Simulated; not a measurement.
# CsInH4: the cost of one run

Program: an electronic-structure code. Level of theory: DFT PBE, scalar-relativistic, plane waves, PAW. These are calculated values, not measurements.

2 further runs of the same task are left out: 1 that didn't finish, 1 set aside as unsound or not needed.

## 1. The structure to begin with

It takes space group R3m (No. 160, trigonal). Conventional cell: a = 5.742 Å, b = 5.742 Å, c = 10.775 Å, α = 90.00°, β = 90.00°, γ = 120.00°. Cs (site symmetry 3m) has 9 H at 3.13 to 3.36 Å and 4 In at 3.21 to 3.34 Å as nearest neighbours. In (site symmetry 3m) has 4 H at 1.78 to 1.82 Å as nearest neighbours. H (site symmetry m) has 1 H at 1.12 Å as nearest neighbours. H (site symmetry 3m) is surrounded by 3 H at 1.12 Å.

Structure file:

```xyz
6
Lattice="2.8711 1.6576 3.5916 -2.8711 1.6576 3.5916 0.0000 -3.3152 3.5916" Properties=species:S:1:pos:R:3 pbc="T T T"
Cs    0.0000    0.0000    3.5068
In    0.0000    0.0000    0.2923
H     1.9406   -1.1204    6.0038
H     0.0000    2.2408    6.0038
H    -1.9406   -1.1204    6.0038
H     0.0000    0.0000    9.2915
```

A structure generator made this guess: random cell by space group and Wyckoff sites (R3m, No. 160). Its size is a rough estimate.

## 2. The guess as it stands, on a coarse mesh

Contents of input.yaml:

```yaml
crystal:
  lattice:
    - [2.8710509, 1.65760201, 3.59160255]
    - [-2.8710509, 1.65760201, 3.59160255]
    - [0.0, -3.31520402, 3.59160255]
  atoms:
    - { symbol: Cs, position: [0.32546016, 0.32546016, 0.32546016] }
    - { symbol: In, position: [0.02712592, 0.02712592, 0.02712592] }
    - { symbol: H, position: [0.78251151, 0.10658524, 0.78251151] }
    - { symbol: H, position: [0.78251151, 0.78251151, 0.10658524] }
    - { symbol: H, position: [0.10658524, 0.78251151, 0.78251151] }
    - { symbol: H, position: [0.86233597, 0.86233597, 0.86233597] }
basis:
  ecutwfc: 420
kpoints:
  mp_grid: { grid: [6, 6, 6] }
hamiltonian:
  xc: pbe
scf:
  occupations: { method: gaussian, width: 0.1 }
  lower_state_search: "off"
output:
  forces: true
  stress: true
  eigenvalues: true
```

On the command line:

```sh
> dft run input.yaml --threads 1 --pin off --max-ram 2560MiB --backend cpu --events-out ev --progress --plain --runs-dir out
```

Q: Estimate wall time and peak memory on 1 thread of Arm Neoverse V2, shared host.

About 5.2 s, with a peak of 0.34 GiB.
